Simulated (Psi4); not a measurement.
# CH7GaSi (SMILES [CH3][GaH][SiH3]) at PBE0/6-31G(d) (spherical functions)

What is the vertical singlet–triplet gap of CH7GaSi at PBE0/6-31G* (spherical functions)? 

The calculation is run with Psi4 1.11.

### Step 1. The structure to begin with

CH7GaSi: 10 atoms, total charge 0, spin state singlet. SMILES: `[CH3][GaH][SiH3]`. The shape is that of a PBE0-D4/def2-TZVP optimisation.

Bond lengths: C1–Ga2 1.971 Å, Ga2–Si3 2.419 Å, C1–H4 1.090 Å, C1–H5 1.094 Å, C1–H6 1.093 Å, Ga2–H7 1.578 Å, Si3–H8 1.492 Å, Si3–H9 1.489 Å, Si3–H10 1.492 Å. Some angles: C1–Ga2–Si3 120.8°, C1–Ga2–H7 118.1°, Si3–Ga2–H7 121.0°, Ga2–C1–H4 113.1°, Ga2–C1–H5 109.2°, Ga2–C1–H6 110.1°, Ga2–Si3–H8 110.2°, Ga2–Si3–H9 114.2°, Ga2–Si3–H10 110.2°, H4–C1–H5 108.5°.

### Step 2. A single-point energy at PBE0/6-31G(d) (spherical functions)

job.py reads:

```python
import psi4

psi4.set_memory('2200 MB')
psi4.set_num_threads(1)
psi4.set_output_file('output.dat', False)

m = psi4.geometry("""
C     -1.123300     1.394100    -0.619200
Ga     0.561500     0.659300     0.093300
Si     0.786700    -1.705300     0.550700
H     -1.924300     0.656600    -0.670400
H     -0.947000     1.785400    -1.626000
H     -1.454200     2.236500    -0.005700
H      1.759600     1.654600     0.346000
H      0.531000    -2.496200    -0.688800
H      2.125000    -2.100900     1.069700
H     -0.231700    -2.135100     1.553300
units angstrom
symmetry c1
""")

options = {'basis': '6-31G*', 'reference': 'rks', 'puream': True, 'e_convergence': 1e-09, 'd_convergence': 1e-08, 'scf_type': 'pk', 'dft_radial_points': 99, 'dft_spherical_points': 590}
psi4.set_options(options)

energy_value, wavefunction = psi4.energy('PBE0', return_wfn=True)
psi4.oeprop(wavefunction, 'MULLIKEN_CHARGES', 'WIBERG_LOWDIN_INDICES', 'LOWDIN_CHARGES')
print('E =', round(energy_value, 9))
```

Started as:

```console
python job.py
```

output.dat:

```text
[...]
  Running in c1 symmetry.
[...]
  Nuclear repulsion =  238.583028564977326
[...]
  Multiplicity = 1
[...]
  Nalpha       = 29
  Nbeta        = 29
[...]
    Number of basis functions: 78
[...]
   @RKS iter   1: -2253.90771551025136   -1.86622e+00   3.79685e-02 ADIIS/DIIS
[...]
   @RKS iter  12: -2255.91509634397153    2.27374e-12   4.82521e-09 DIIS
[...]
    Orbital Energies [Eh]
    ---------------------
    Doubly Occupied:
       1A   -372.897123     2A    -66.224620     3A    -46.075053
       4A    -40.792830     5A    -40.789082     6A    -40.788518
       7A    -10.209641     8A     -5.577279     9A     -5.313765
      10A     -3.849743    11A     -3.838924    12A     -3.837483
      13A     -3.646767    14A     -3.646585    15A     -3.646187
      16A     -0.855779    17A     -0.850938    18A     -0.850095
      19A     -0.846753    20A     -0.843997    21A     -0.699727
      22A     -0.546300    23A     -0.431429    24A     -0.409376
      25A     -0.407609    26A     -0.353059    27A     -0.352957
      28A     -0.295283    29A     -0.266920
[...]
  @RKS Final Energy: -2255.91509634397153
   => Energetics <=
    Nuclear Repulsion Energy =            238.5830285649773259
    One-Electron Energy =               -3615.7958544203020210
    Two-Electron Energy =                1199.4857890994676382
    DFT Exchange-Correlation Energy =     -78.1880595881145410
    Empirical Dispersion Energy =           0.0000000000000000
    VV10 Nonlocal Energy =                  0.0000000000000000
    Total Energy =                      -2255.9150963439715269
[...]
 Multipole Moments:
 ------------------------------------------------------------------------------------
     Multipole            Electronic (a.u.)      Nuclear  (a.u.)        Total (a.u.)
 ------------------------------------------------------------------------------------
 L = 1.  Multiply by 2.5417464519 to convert [e a0] to [Debye]
 Dipole X            :          3.5544176           -3.8062860           -0.2518683
 Dipole Y            :          4.9904288           -4.7304904            0.2599383
 Dipole Z            :          0.4914895           -0.6240616           -0.1325721
 Magnitude           :                                                    0.3854620
[...]
  Mulliken Charges: (a.u.)
   Center  Symbol    Alpha    Beta     Spin     Total
       1     C     3.33387  3.33387  0.00000 -0.66775
       2    GA    15.48358 15.48358  0.00000  0.03284
       3    SI     6.91907  6.91907  0.00000  0.16187
       4     H     0.40099  0.40099  0.00000  0.19803
       5     H     0.40009  0.40009  0.00000  0.19983
       6     H     0.39932  0.39932  0.00000  0.20136
       7     H     0.48245  0.48245  0.00000  0.03510
       8     H     0.52690  0.52690  0.00000 -0.05380
       9     H     0.52690  0.52690  0.00000 -0.05381
      10     H     0.52683  0.52683  0.00000 -0.05367
[...]
```

Standard output:

```text
E = -2255.915096344
```

Run time: 34 s. Hardware: 1 thread of AMD EPYC 7R43 (Zen 3), shared host; peak memory 1.2 GiB.

### Step 3. The triplet

input.json reads:

```json
{
 "schema_name": "qcschema_input",
 "schema_version": 1,
 "molecule": {
  "schema_name": "qcschema_molecule",
  "schema_version": 2,
  "symbols": ["C", "Ga", "Si", "H", "H", "H", "H", "H", "H", "H"],
  "geometry": [-2.12272936, 2.63446719, -1.17011842, 1.06108122, 1.24589643, 0.17631145, 1.48664754, -3.22254996, 1.04067218, -3.63639998, 1.24079417, -1.26687239, -1.78957064, 3.37391702, -3.07269468, -2.74803973, 4.22637248, -0.01077144, 3.32516209, 3.12674085, 0.65384524, 1.00344457, -4.71713435, -1.30164335, 4.01566801, -3.97012562, 2.02144004, -0.43784954, -4.03475425, 2.93531159],
  "molecular_charge": 0,
  "molecular_multiplicity": 3,
  "fix_symmetry": "c1"
 },
 "driver": "energy",
 "model": {
  "method": "pbe0",
  "basis": "6-31G*"
 },
 "keywords": {
  "reference": "uks",
  "puream": true,
  "e_convergence": 1e-09,
  "d_convergence": 1e-08,
  "scf_type": "pk",
  "dft_radial_points": 99,
  "dft_spherical_points": 590,
  "maxiter": 100
 }
}
```

Started as:

```console
psi4 --qcschema input.json -n 1 --memory 2200MB
```

stdout:

```text
[...]
  Running in c1 symmetry.
[...]
  Nuclear repulsion =  238.583028647494871
[...]
  Multiplicity = 3
[...]
  Nalpha       = 30
  Nbeta        = 28
[...]
    Number of basis functions: 78
[...]
   @UKS iter   1: -2253.33631127628587   -1.29482e+00   3.87335e-02 ADIIS/DIIS
[...]
   @UKS iter  18: -2255.77880096227091    4.54747e-13   3.89708e-09 DIIS
[...]
   @S^2 Observed:                2.002978271E+00
[...]
    Orbital Energies [Eh]
    ---------------------
    Alpha Occupied:
       1A   -372.888377     2A    -66.291425     3A    -46.066656
       4A    -40.782892     5A    -40.782544     6A    -40.780567
       7A    -10.226973     8A     -5.569317     9A     -5.376435
      10A     -3.838307    11A     -3.834093    12A     -3.830465
      13A     -3.714279    14A     -3.707558    15A     -3.707148
      16A     -0.846915    17A     -0.846422    18A     -0.843224
      19A     -0.839889    20A     -0.836342    21A     -0.710521
      22A     -0.595229    23A     -0.451482    24A     -0.420745
      25A     -0.415180    26A     -0.391122    27A     -0.388981
      28A     -0.316671    29A     -0.304862    30A     -0.136409
    Alpha Virtual:
[...]
  @UKS Final Energy: -2255.77880096227091
   => Energetics <=
    Nuclear Repulsion Energy =            238.5830286474948707
    One-Electron Energy =               -3614.9931602312549330
    Two-Electron Energy =                1198.7739984810323222
    DFT Exchange-Correlation Energy =     -78.1426678595431667
    Empirical Dispersion Energy =           0.0000000000000000
    VV10 Nonlocal Energy =                  0.0000000000000000
    Total Energy =                      -2255.7788009622709069
[...]
 Multipole Moments:
 ------------------------------------------------------------------------------------
     Multipole            Electronic (a.u.)      Nuclear  (a.u.)        Total (a.u.)
 ------------------------------------------------------------------------------------
 L = 1.  Multiply by 2.5417464519 to convert [e a0] to [Debye]
 Dipole X            :          3.4482873           -3.8062860           -0.3579987
 Dipole Y            :          4.1330540           -4.7304904           -0.5974365
 Dipole Z            :          0.5809938           -0.6240616           -0.0430677
 Magnitude           :                                                    0.6978167
[...]
```

The result, in JSON:

```text
{
 "driver": "energy",
 "model": {
  "method": "pbe0",
  "basis": "6-31G*"
 },
 "success": true,
 "return_result": -2255.778800962271,
 "properties": {
  "calcinfo_nbasis": 78,
  "calcinfo_nmo": 78,
  "calcinfo_nalpha": 30,
  "calcinfo_nbeta": 28,
  "calcinfo_natom": 10,
  "nuclear_repulsion_energy": 238.58302864749487,
  "return_energy": -2255.778800962271,
  "scf_one_electron_energy": -3614.993160231255,
  "scf_two_electron_energy": 1198.7739984810323,
  "scf_xc_energy": -78.14266785954317,
  "scf_dipole_moment": [-0.3579986988102739, -0.5974364537013619, -0.04306773822806209],
  "scf_total_energy": -2255.778800962271,
  "scf_iterations": 18
 }
}
```

It took 64 s on 1 thread of AMD EPYC 7R43 (Zen 3), shared host; peak memory 1.2 GiB.

### Step 4. Outcome

Level: PBE0/6-31G* (spherical functions).

```
                                        quantity           value
                           singlet: total energy  -2255.91510 Eh
                          singlet: dipole moment          0.98 D
                            singlet: HOMO energy        -7.26 eV
                            singlet: LUMO energy        -1.66 eV
                          singlet: HOMO–LUMO gap         5.60 eV
                           triplet: total energy  -2255.77880 Eh
                          triplet: dipole moment          1.77 D
     triplet: HOMO energy (highest over α and β)        -3.71 eV
                                   triplet: ⟨S²⟩           2.003
vertical energy of the triplet above the singlet        3.709 eV
```

At this shape the triplet lies 3.71 eV (86 kcal/mol) above the singlet. Mulliken charges (singlet) run from -0.67 on C1 to +0.20 on H6.
